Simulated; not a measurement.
# Sr2Mg: one candidate structure

Aim: relax Sr2Mg from this start, AlB2 type (P6/mmm, No. 191), and see where it ends.

Program: an electronic-structure code. Level of theory: DFT PBE, scalar-relativistic, plane waves, PAW. These are calculated values, not measurements.

## 1. The starting structure

The structure is hexagonal, space group P6/mmm (No. 191). The conventional cell has a = 5.128 Å, b = 5.128 Å, c = 5.537 Å, α = 90.00°, β = 90.00°, γ = 120.00°. Sr (site symmetry -6m2) is surrounded by 3 Sr at 2.96 Å. Mg (site symmetry 6/mmm) has 12 Sr at 4.05 Å as nearest neighbours.

Coordinates:

```cif
data_structure
_symmetry_space_group_name_H-M 'P 1'
_symmetry_Int_Tables_number 1
_cell_length_a 5.1278
_cell_length_b 5.1278
_cell_length_c 5.5367
_cell_angle_alpha 90.000
_cell_angle_beta 90.000
_cell_angle_gamma 120.000
_cell_volume 126.08
loop_
_atom_site_label
_atom_site_type_symbol
_atom_site_fract_x
_atom_site_fract_y
_atom_site_fract_z
_atom_site_occupancy
Sr1 Sr 0.33333 0.66667 0.50000 1
Sr2 Sr 0.66667 0.33333 0.50000 1
Mg1 Mg 0.00000 0.00000 0.00000 1
```

## 2. Probe: one point at the start

input.yaml reads:

```yaml
crystal:
  lattice:
    - [5.1278199675, 0.0, 0.0]
    - [-2.5639099837, 4.4408223579, 0.0]
    - [0.0, 0.0, 5.5366826892]
  atoms:
    - { symbol: Sr, position: [0.3333333333, 0.6666666667, 0.5] }
    - { symbol: Sr, position: [0.6666666667, 0.3333333333, 0.5] }
    - { symbol: Mg, position: [0.0, 0.0, 0.0] }
basis:
  ecutwfc: 420
kpoints:
  mp_grid: { grid: [6, 6, 4] }
hamiltonian:
  xc: pbe
scf:
  occupations: { method: gaussian, width: 0.1 }
  lower_state_search: "off"
output:
  forces: true
  stress: true
  eigenvalues: true
```

Launch:

```sh
$ dft run input.yaml --threads 1 --pin off --max-ram 2560MiB --backend cpu --events-out ev --progress --plain --runs-dir out
```

Standard output, shortened:

```text
[...]
SCF converged after 7 iterations
Free energy (F): -9009.274602 eV
[...]
E sigma→0 (E₀):  -9009.257426 eV
Entropy (-TS):   -0.034352 eV (-11.451 meV/atom)
Fermi energy:    5.228464 eV
[...]
--- Forces (eV/Å), atoms counted from 1 ---
  atom   1  Sr    -0.00000000     0.00000000     0.00000000
  atom   2  Sr     0.00000000    -0.00000000    -0.00000000
  atom   3  Mg     0.00000000     0.00000000     0.00000000
[...]
--- Stress (GPa, compression-positive) ---
        5.608381      -0.000000       0.000000
       -0.000000       5.608381       0.000000
        0.000000       0.000000      -6.203900
  P = ⅓ Tr σ = 1.6710 GPa (16.710 kbar)
--- Band table (eV; the first three rows and the last of 21) ---
  k-point 0: bands = ["-71.1039", "-37.8680", "-37.8680", "-37.8416", "-31.7639", "-31.2853", "-14.4082", "-14.4082", "-13.6555", "-13.1802", "-12.9799", "-12.9799", "1.1914", "4.8865", "6.3128", "6.3128", "6.3268", "6.6999", "6.6999"]
[...]
```

Wall time 2.5 s (1 thread of Arm Neoverse V2, shared host); peak memory 0.34 GiB.

The probe gives pressure 1.7 GPa, largest force 0.00 eV/Å, gap on this mesh none (metal). The gap decides the next run's mesh: 12×12×8 points.

## 3. The relaxation

input.yaml, as its differences from that of step 2:

```diff
@@ -12,3 +12,3 @@
 kpoints:
-  mp_grid: { grid: [6, 6, 4] }
+  mp_grid: { grid: [12, 12, 8] }
 hamiltonian:
@@ -17,3 +17,2 @@
   occupations: { method: gaussian, width: 0.1 }
-  lower_state_search: "off"
 output:
@@ -22 +21,6 @@
   eigenvalues: true
+relax:
+  adjacent_minimum: "off"
+  f_tol: 0.01
+  max_steps: 80
+  cell: { stress_tol: 0.05 }
```

Launch:

```sh
$ dft run input.yaml --threads 1 --pin off --max-ram 2560MiB --backend cpu --events-out ev --progress --plain --runs-dir out
```

Standard output:

```text
Warning: RAYON_NUM_THREADS=1 ignored (pool sized by the plan → 1); use --threads N
Engine: dft, aarch64-unknown-linux-gnu
Pseudopotentials: kind: paw
Pseudopotential: Sr, paw, valence charge 10, recommended cutoff 420 eV (normal), Sr.paw
Pseudopotential: Mg, paw, valence charge 10, recommended cutoff 420 eV (normal), Mg.paw
Functional definition: PBE
  parameter kappa = 0.804
  parameter beta = 0.06672455060314922
  exchange = pbe_x(kappa = kappa, mu = beta*pi^2/3)
  correlation = pbe_c(beta = beta)
Crystal: 3 atoms, lattice volume = 126.080 Å³
Basis set: ecut = 420 eV, 2509 PW (Γ), exchange–correlation on 72×72×80 points (8 copies of the dense FFT grid, shifted against one another)
Bands: 19, of which v1, the nominal top of the filled ones, is band 15 counted from 1 (14 counted from 0)
Symmetry: 24 space group operations
Space group: P6/mmm (ITA 191), of the structure as read, at distance tolerance 5.0e-5 Å
k-points: 95 of 1152
Non-local potential: Sr, projectors of the file, l = 0: 3, l = 1: 2, l = 2: 2
Non-local potential: Mg, projectors of the file, l = 0: 3, l = 1: 2, l = 2: 1
PAW form: soft (Blöchl's): semilocal exchange-correlation on the pseudo side does not see the compensation charge
PAW one-centre angular grid: Sr, 110 points (default); XC on 64 Gauss nodes
PAW one-centre angular grid: Mg, 110 points (default); XC on 64 Gauss nodes
Initial density: superposition of atomic densities (neutral atoms: chi_scale 0, normalization atom), corrected by the library's trained network
Initial wavefunctions: pseudopotential atomic-orbital guess
Functional: x = pbe(κ = 0.804, μ = 0.2195149727645171), c = pbe(β = 0.06672455060314922)
SCF iter   1: F=—  HF=-9009.288997 eV  |F-HF|=—  |Δ(HF+E_count)|=         —  Δρ=3.42e-3  dr2=5.16e-2  ethr=1.77e-3  ⟨swp⟩=9.6  Hψ=12001  notcnv=0
preconditioner: auto → Kerker (q_TF=auto, 2.148 Å⁻¹)  [metal: Δε(μ)=0.002 eV  Ē_g=2.391 eV  σ=0.100 eV  W_gap=0.01  n_scr=20 (ndim 8)  ℏωp=8.1 eV  f_vac=0.000  D(μ)=3.98/eV (n_scr^D=22)]
SCF iter   2: F=—  HF=-9009.283923 eV  |F-HF|=—  |Δ(HF+E_count)|=   5.07e-3  Δρ=2.25e-3  dr2=2.17e-2  ethr=1.72e-4  ⟨swp⟩=1.5  Hψ=2675  notcnv=0
SCF iter   3: F=—  HF=-9009.280361 eV  |F-HF|=—  |Δ(HF+E_count)|=   3.56e-3  Δρ=5.11e-4  dr2=7.82e-4  ethr=7.22e-5  ⟨swp⟩=2.0  Hψ=2133  notcnv=0
SCF iter   4: F=—  HF=-9009.280253 eV  |F-HF|=—  |Δ(HF+E_count)|=   1.08e-4  Δρ=1.52e-4  dr2=4.60e-5  ethr=2.61e-6  ⟨swp⟩=2.0  Hψ=2845  notcnv=0
SCF iter   5: F=—  HF=-9009.280229 eV  |F-HF|=—  |Δ(HF+E_count)|=   2.39e-5  Δρ=5.70e-5  dr2=3.98e-6  ethr=1.53e-7  ⟨swp⟩=2.1  Hψ=3141  notcnv=0  defer=3
SCF iter   6: F=—  HF=-9009.280229 eV  |F-HF|=—  |Δ(HF+E_count)|=   4.82e-7  Δρ=1.30e-5  dr2=2.07e-7  ethr=1.33e-8  ⟨swp⟩=2.0  Hψ=3225  notcnv=0  defer=4
SCF iter   7: F=-9009.280229 eV  HF=-9009.280229 eV  |F-HF|=1.00e-8  |Δ(HF+E_count)|=   9.47e-8  Δρ=4.00e-6  dr2=1.93e-8  ethr=3.33e-10  ⟨swp⟩=8.0  Hψ=9584  notcnv=0
SCF 1 converged in 7 iterations: F = -9009.280229 eV  dr2 = 1.93e-8
relax step   1: F+E_penalty+E_count = -9009.28022928 eV  Δ(F+E_penalty+E_count) = +0.000e0 eV  max|allowed force component| = 9.252e-17 eV/Å  Δτ_max = 0.0000 Å  P = +1.551 GPa  Ω = 126.080 Å³  (7 SCF iters, dr2 threshold 1.00e-7 eV, accepted)
Crystal: 3 atoms, lattice volume = 128.326 Å³
Basis set: ecut = 420 eV, 2543 PW (Γ), exchange–correlation on 72×72×80 points (8 copies of the dense FFT grid, shifted against one another)
Initial density: handed on by an earlier stage of this run
Initial wavefunctions: those handed on with the density
iter 1 solved again at ethr=1.21e-4 eV; its pass at ethr=3.10e-3 eV (dr2=3.64e-2 eV) is discarded
SCF iter   1: F=—  HF=-9009.799628 eV  |F-HF|=—  |Δ(HF+E_count)|=         —  Δρ=2.97e-3  dr2=3.78e-2  ethr=1.21e-4  ⟨swp⟩=1.6  Hψ=13215  notcnv=0
preconditioner: auto → Kerker (q_TF=auto, 2.141 Å⁻¹)  [metal: Δε(μ)=0.012 eV  Ē_g=2.388 eV  σ=0.100 eV  W_gap=0.07  n_scr=20 (ndim 8)  ℏωp=8.0 eV  f_vac=0.000  D(μ)=4.21/eV (n_scr^D=28)]
SCF iter   2: F=—  HF=-9009.794855 eV  |F-HF|=—  |Δ(HF+E_count)|=   4.77e-3  Δρ=1.86e-3  dr2=1.58e-2  ethr=1.21e-4  ⟨swp⟩=1.1  Hψ=1810  notcnv=0
SCF iter   3: F=—  HF=-9009.791386 eV  |F-HF|=—  |Δ(HF+E_count)|=   3.47e-3  Δρ=3.42e-4  dr2=3.37e-4  ethr=5.28e-5  ⟨swp⟩=2.0  Hψ=2234  notcnv=0
SCF iter   4: F=—  HF=-9009.791290 eV  |F-HF|=—  |Δ(HF+E_count)|=   9.59e-5  Δρ=1.07e-4  dr2=1.42e-5  ethr=1.12e-6  ⟨swp⟩=2.0  Hψ=2829  notcnv=0
SCF iter   5: F=—  HF=-9009.791282 eV  |F-HF|=—  |Δ(HF+E_count)|=   7.72e-6  Δρ=3.73e-5  dr2=2.81e-6  ethr=4.75e-8  ⟨swp⟩=2.0  Hψ=3151  notcnv=0
SCF iter   6: F=-9009.791282 eV  HF=-9009.791282 eV  |F-HF|=8.55e-8  |Δ(HF+E_count)|=   1.33e-7  Δρ=1.29e-5  dr2=2.48e-7  ethr=1.00e-9  ⟨swp⟩=6.0  Hψ=10482  notcnv=0
SCF 2 converged in 6 iterations: F = -9009.791282 eV  dr2 = 2.48e-7
relax step   2: F+E_penalty+E_count = -9009.79128222 eV  Δ(F+E_penalty+E_count) = -5.111e-1 eV  max|allowed force component| = 3.701e-17 eV/Å  Δτ_max = 0.0000 Å  P = +1.038 GPa  Ω = 128.326 Å³  energy of the carried Pulay correction = -5.254e-5 eV  (6 SCF iters, dr2 threshold 3.00e-7 eV, accepted)
Crystal: 3 atoms, lattice volume = 128.613 Å³
Basis set: ecut = 420 eV, 2495 PW (Γ), exchange–correlation on 72×72×80 points (8 copies of the dense FFT grid, shifted against one another)
iter 1 solved again at ethr=9.04e-5 eV; its pass at ethr=3.10e-3 eV (dr2=2.71e-2 eV) is discarded
SCF iter   1: F=—  HF=-9010.268788 eV  |F-HF|=—  |Δ(HF+E_count)|=         —  Δρ=2.65e-3  dr2=2.84e-2  ethr=9.04e-5  ⟨swp⟩=1.7  Hψ=13275  notcnv=0
preconditioner: auto → Kerker (q_TF=auto, 2.141 Å⁻¹)  [metal: Δε(μ)=0.006 eV  Ē_g=2.426 eV  σ=0.100 eV  W_gap=0.03  n_scr=20 (ndim 8)  ℏωp=8.0 eV  f_vac=0.000  D(μ)=3.67/eV (n_scr^D=20)]
SCF iter   2: F=—  HF=-9010.265245 eV  |F-HF|=—  |Δ(HF+E_count)|=   3.54e-3  Δρ=1.68e-3  dr2=1.22e-2  ethr=9.04e-5  ⟨swp⟩=1.1  Hψ=1810  notcnv=0
SCF iter   3: F=—  HF=-9010.262551 eV  |F-HF|=—  |Δ(HF+E_count)|=   2.69e-3  Δρ=2.74e-4  dr2=2.05e-4  ethr=4.05e-5  ⟨swp⟩=2.0  Hψ=2311  notcnv=0
SCF iter   4: F=—  HF=-9010.262490 eV  |F-HF|=—  |Δ(HF+E_count)|=   6.10e-5  Δρ=7.22e-5  dr2=1.09e-5  ethr=6.84e-7  ⟨swp⟩=2.1  Hψ=2744  notcnv=0
SCF iter   5: F=—  HF=-9010.262489 eV  |F-HF|=—  |Δ(HF+E_count)|=   2.58e-7  Δρ=2.70e-5  dr2=1.51e-6  ethr=3.64e-8  ⟨swp⟩=2.2  Hψ=2564  notcnv=0
SCF iter   6: F=-9010.262489 eV  HF=-9010.262489 eV  |F-HF|=9.42e-8  |Δ(HF+E_count)|=   9.24e-9  Δρ=8.93e-6  dr2=9.17e-8  ethr=1.00e-9  ⟨swp⟩=7.8  Hψ=10141  notcnv=0
SCF 3 converged in 6 iterations: F = -9010.262489 eV  dr2 = 9.17e-8
relax step   3: F+E_penalty+E_count = -9010.26248923 eV  Δ(F+E_penalty+E_count) = -4.712e-1 eV  max|allowed force component| = 1.110e-16 eV/Å  Δτ_max = 0.0000 Å  P = +0.653 GPa  Ω = 128.613 Å³  energy of the carried Pulay correction = -7.504e-5 eV  (6 SCF iters, dr2 threshold 3.00e-7 eV, accepted)
[... from here on, the SCF cycles and remarks between the steps are left out ...]
relax step   4: F+E_penalty+E_count = -9010.68015168 eV  Δ(F+E_penalty+E_count) = -4.177e-1 eV  max|allowed force component| = 6.785e-17 eV/Å  Δτ_max = 0.0000 Å  P = +0.385 GPa  Ω = 127.096 Å³  energy of the carried Pulay correction = -6.966e-5 eV  (6 SCF iters, dr2 threshold 3.00e-7 eV, accepted)
relax step   5: F+E_penalty+E_count = -9011.04478254 eV  Δ(F+E_penalty+E_count) = -3.646e-1 eV  max|allowed force component| = 9.406e-17 eV/Å  Δτ_max = 0.0000 Å  P = +0.317 GPa  Ω = 124.269 Å³  energy of the carried Pulay correction = -4.323e-5 eV  (6 SCF iters, dr2 threshold 3.00e-7 eV, accepted)
relax step   6: F+E_penalty+E_count = -9011.38212218 eV  Δ(F+E_penalty+E_count) = -3.373e-1 eV  max|allowed force component| = 3.547e-17 eV/Å  Δτ_max = 0.0000 Å  P = +0.398 GPa  Ω = 120.774 Å³  energy of the carried Pulay correction = -4.882e-6 eV  (6 SCF iters, dr2 threshold 3.00e-7 eV, accepted)
relax step   7: F+E_penalty+E_count = -9011.62460928 eV  Δ(F+E_penalty+E_count) = -2.425e-1 eV  max|allowed force component| = 1.110e-16 eV/Å  Δτ_max = 0.0000 Å  P = +0.703 GPa  Ω = 117.001 Å³  energy of the carried Pulay correction = +3.977e-5 eV  (6 SCF iters, dr2 threshold 3.00e-7 eV, accepted)
relax step   8: F+E_penalty+E_count = -9011.73055635 eV  Δ(F+E_penalty+E_count) = -1.059e-1 eV  max|allowed force component| = 7.247e-17 eV/Å  Δτ_max = 0.0000 Å  P = +0.647 GPa  Ω = 116.313 Å³  energy of the carried Pulay correction = +3.457e-5 eV  (7 SCF iters, dr2 threshold 3.00e-7 eV, accepted)
relax step   9: F+E_penalty+E_count = -9011.74657699 eV  Δ(F+E_penalty+E_count) = -1.602e-2 eV  max|allowed force component| = 4.626e-17 eV/Å  Δτ_max = 0.0000 Å  P = +0.236 GPa  Ω = 118.746 Å³  energy of the carried Pulay correction = -1.122e-5 eV  (5 SCF iters, dr2 threshold 3.00e-7 eV, accepted)
relax step  10: F+E_penalty+E_count = -9011.74781250 eV  Δ(F+E_penalty+E_count) = -1.236e-3 eV  max|allowed force component| = 9.869e-17 eV/Å  Δτ_max = 0.0000 Å  P = -0.021 GPa  Ω = 120.686 Å³  energy of the carried Pulay correction = -4.199e-5 eV  (5 SCF iters, dr2 threshold 1.50e-7 eV, accepted)
relax step  11: F+E_penalty+E_count = -9011.75758701 eV  Δ(F+E_penalty+E_count) = -9.775e-3 eV  max|allowed force component| = 7.247e-17 eV/Å  Δτ_max = 0.0000 Å  P = +0.109 GPa  Ω = 120.686 Å³  stress off target by 1.86e-1 GPa  SCF on the basis re-selected at this cell (its energy is not comparable with the rows above)  (7 SCF iters)
relax step  12: F+E_penalty+E_count = -9011.75819749 eV  Δ(F+E_penalty+E_count) = -6.105e-4 eV  max|allowed force component| = 1.095e-16 eV/Å  Δτ_max = 0.0000 Å  P = +0.013 GPa  Ω = 121.436 Å³  energy of the carried Pulay correction = -1.308e-5 eV  (4 SCF iters, dr2 threshold 8.64e-8 eV, accepted)
iter 1 solved again at ethr=1.55e-7 eV; its pass at ethr=3.10e-3 eV (dr2=4.66e-5 eV) is discarded
SCF iter   1: F=—  HF=-9011.758185 eV  |F-HF|=—  |Δ(HF+E_count)|=         —  Δρ=1.32e-5  dr2=5.66e-8  ethr=1.55e-7  ⟨swp⟩=4.2  Hψ=17278  notcnv=0
preconditioner: auto → Kerker (q_TF=auto, 2.161 Å⁻¹)  [metal: Δε(μ)=0.001 eV  Ē_g=2.660 eV  σ=0.100 eV  W_gap=0.01  n_scr=26 (ndim 8)  ℏωp=8.3 eV  f_vac=0.000  D(μ)=3.86/eV (n_scr^D=32)]
SCF iter   2: F=—  HF=-9011.758211 eV  |F-HF|=—  |Δ(HF+E_count)|=   2.54e-5  Δρ=7.01e-6  dr2=2.27e-8  ethr=1.89e-10  ⟨swp⟩=2.9  Hψ=3886  notcnv=0
SCF iter   3: F=—  HF=-9011.758211 eV  |F-HF|=—  |Δ(HF+E_count)|=   3.02e-7  Δρ=9.65e-7  dr2=1.98e-9  ethr=7.57e-11  ⟨swp⟩=2.8  Hψ=3099  notcnv=0
SCF iter   4: F=—  HF=-9011.758211 eV  |F-HF|=—  |Δ(HF+E_count)|=  9.09e-11  Δρ=2.95e-7  dr2=1.33e-10  ethr=6.59e-12  ⟨swp⟩=2.1  Hψ=3051  notcnv=0
SCF iter   5: F=-9011.758211 eV  HF=-9011.758211 eV  |F-HF|=5.46e-12  |Δ(HF+E_count)|=  1.66e-10  Δρ=8.94e-8  dr2=5.32e-12  ethr=1.00e-12  ⟨swp⟩=8.4  Hψ=10454  notcnv=0
SCF 13 converged in 5 iterations: F = -9011.758211 eV  dr2 = 5.32e-12
relax step  13: F+E_penalty+E_count = -9011.75821094 eV  Δ(F+E_penalty+E_count) = -1.344e-5 eV  max|allowed force component| = 8.018e-17 eV/Å  Δτ_max = 0.0000 Å  P = +0.013 GPa  Ω = 121.436 Å³  stress off target by 2.25e-2 GPa  SCF on the basis re-selected at this cell (its energy is not comparable with the rows above)  (5 SCF iters)
basis re-selected at this cell: Δ(F+E_penalty+E_count) = -1.344e-5 eV, ΔP = +0.000 GPa vs the last step (what re-selecting the basis moved, of the pressure what is left beyond the Pulay correction that the steps carried, after the strain that the cell walked since its last selection, with what the two solves' SCF thresholds leave and, on support functions, any second-order correction that the steps lacked; it is no measure of the basis error at this ecutwfc). This SCF's stress stands 2.25e-2 GPa from its target on what of the cell is left free (relax.cell.stress_tol is 5.00e-2 GPa) and its largest allowed force component is 8.02e-17 eV/Å (relax.f_tol is 1.00e-2 eV/Å): within both
SCF converged after 5 iterations
Free energy (F): -9011.758211 eV
Harris-Foulkes:  -9011.758211 eV  (|F-HF|=5.46e-12)
Internal energy: -9011.738921 eV  (E = F + TS)
E sigma→0 (E₀):  -9011.748566 eV
Entropy (-TS):   -0.019290 eV (-6.430 meV/atom)
Fermi energy:    5.595439 eV
--- Per-component energies (eV) ---
  E_band       = -615.013681
  E_kinetic    = 560.233970
  E_local      = -3199.802844  (includes V_loc(G=0)·N_el)
  E_nonlocal   = 500.673764
  E_hartree    = 995.408981
  E_xc         = -371.699049
  E_vxc        = -356.312555  (∫ρ·V_xc dr)
  E_paw        = -5682.399098  (= ΣΔE_a)
  E_vpaw       = -110.623929  (= ΣTr[D̂ρ^β])
  E_aug_tail   = -0.000004  (compensation charges beyond the density's cutoff)
  E_ewald      = -1814.154642
  E_smearing   = -0.019290  (= −TS)
  E_closure    = -0.000000  (closes the sum)
  Σ components = -9011.758211   (vs F -9011.758211, Δ=0.00e0)
--- Forces (eV/Å), atoms counted from 1 ---
  atom   1  Sr    -0.00000000    -0.00000000    -0.00000000
  atom   2  Sr     0.00000000     0.00000000     0.00000000
  atom   3  Mg    -0.00000000    -0.00000000     0.00000000
  max |Σ_I F_I| component: 9.25e-18 eV/Å
--- Stress (GPa, compression-positive) ---
        0.008144       0.000000       0.000000
        0.000000       0.008144       0.000000
        0.000000       0.000000       0.022547
  P = ⅓ Tr σ = 0.0129 GPa (0.129 kbar)
--- Band table (eV; the first three rows and the last of 95) ---
  k-point 0: bands = ["-70.4859", "-37.2589", "-37.2300", "-37.2300", "-30.7510", "-30.6841", "-12.9449", "-12.9449", "-12.5879", "-12.5879", "-12.5200", "-12.4439", "1.2566", "5.3436", "5.3436", "5.7405", "6.5555", "6.8375", "6.8375"]
  k-point 1: bands = ["-70.4859", "-37.2593", "-37.2300", "-37.2300", "-30.7460", "-30.6794", "-12.9364", "-12.9364", "-12.5894", "-12.5815", "-12.5815", "-12.5068", "1.4660", "5.4665", "5.4665", "6.0115", "6.7280", "6.7280", "6.9797"]
  k-point 2: bands = ["-70.4858", "-37.2604", "-37.2299", "-37.2299", "-30.7339", "-30.6679", "-12.9156", "-12.9156", "-12.7523", "-12.6549", "-12.5659", "-12.5659", "2.0622", "5.8256", "5.8256", "6.3970", "6.3970", "6.4156", "7.7283"]
  k-point 94: bands = ["-70.4858", "-37.2618", "-37.2298", "-37.2298", "-30.6843", "-30.6843", "-12.9304", "-12.9147", "-12.9147", "-12.7173", "-12.7173", "-12.4972", "4.0633", "5.1557", "5.4195", "5.4195", "6.5928", "6.5928", "8.0454"]
--- Relaxed structure (11 steps of the walk, 11 accepted, 2 SCFs on fresh bases) ---
  F+E_penalty+E_count = -9011.75821094 eV   max|allowed force component| = 8.018e-17 eV/Å   (the final SCF, on the basis selected at the relaxed cell)
  cell:  # Å, volume = 121.4360 Å³
    - [6.192653884879406, -3.486209302278203e-11, 7.046903270051857e-29]
    - [-3.0963269424095112, 5.362995581167391, -1.0841065058895785e-17]
    - [-2.977164883143479e-33, -1.3516311260950529e-17, 3.656480418469093]
  atoms:
    - { symbol: Sr, position: [0.33333333333333326, 0.6666666666666666, 0.5] }
    - { symbol: Sr, position: [0.6666666666666665, 0.3333333333333333, 0.5] }
    - { symbol: Mg, position: [1.437202281716954e-34, 3.510159657628646e-34, 0.0] }
```

It took 2.2 min on 1 thread of Arm Neoverse V2, shared host; peak memory 0.48 GiB.

Step by step:

```
step  E - E(step 1) (eV/cell)  largest force component (eV/Å)  pressure (GPa)  volume (Å³)
   1                   0.0000                          0.0000            1.55       126.08
   2                  -0.5111                          0.0000            1.04       128.33
   3                  -0.9823                          0.0000            0.65       128.61
   4                  -1.3999                          0.0000            0.38       127.10
   5                  -1.7646                          0.0000            0.32       124.27
   6                  -2.1019                          0.0000            0.40       120.77
   7                  -2.3444                          0.0000            0.70       117.00
   8                  -2.4503                          0.0000            0.65       116.31
   9                  -2.4663                          0.0000            0.24       118.75
  10                  -2.4676                          0.0000           -0.02       120.69
  11                  -2.4774                          0.0000            0.11       120.69
  12                  -2.4780                          0.0000            0.01       121.44
  13                  -2.4780                          0.0000            0.01       121.44
```

Step 1 is the start. Steps 11, 13 each repeat the geometry before them on a plane-wave basis chosen anew, so the energy can jump there without any move.

|  | before | after | change |
| --- | --- | --- | --- |
| a (Å) | 5.128 | 6.193 | +20.8 % |
| b (Å) | 5.128 | 6.193 | +20.8 % |
| c (Å) | 5.537 | 3.656 | -34.0 % |
| volume (Å³/atom) | 42.03 | 40.48 | -3.7 % |
| shortest distance (Å) | 2.961 | 3.575 | +20.8 % |
| space group (0.01 Å) | P6/mmm | P6/mmm | same |

The run keeps the 24 symmetry operations of the start, so it could not have lowered the symmetry.

[end of part 1 of 2]
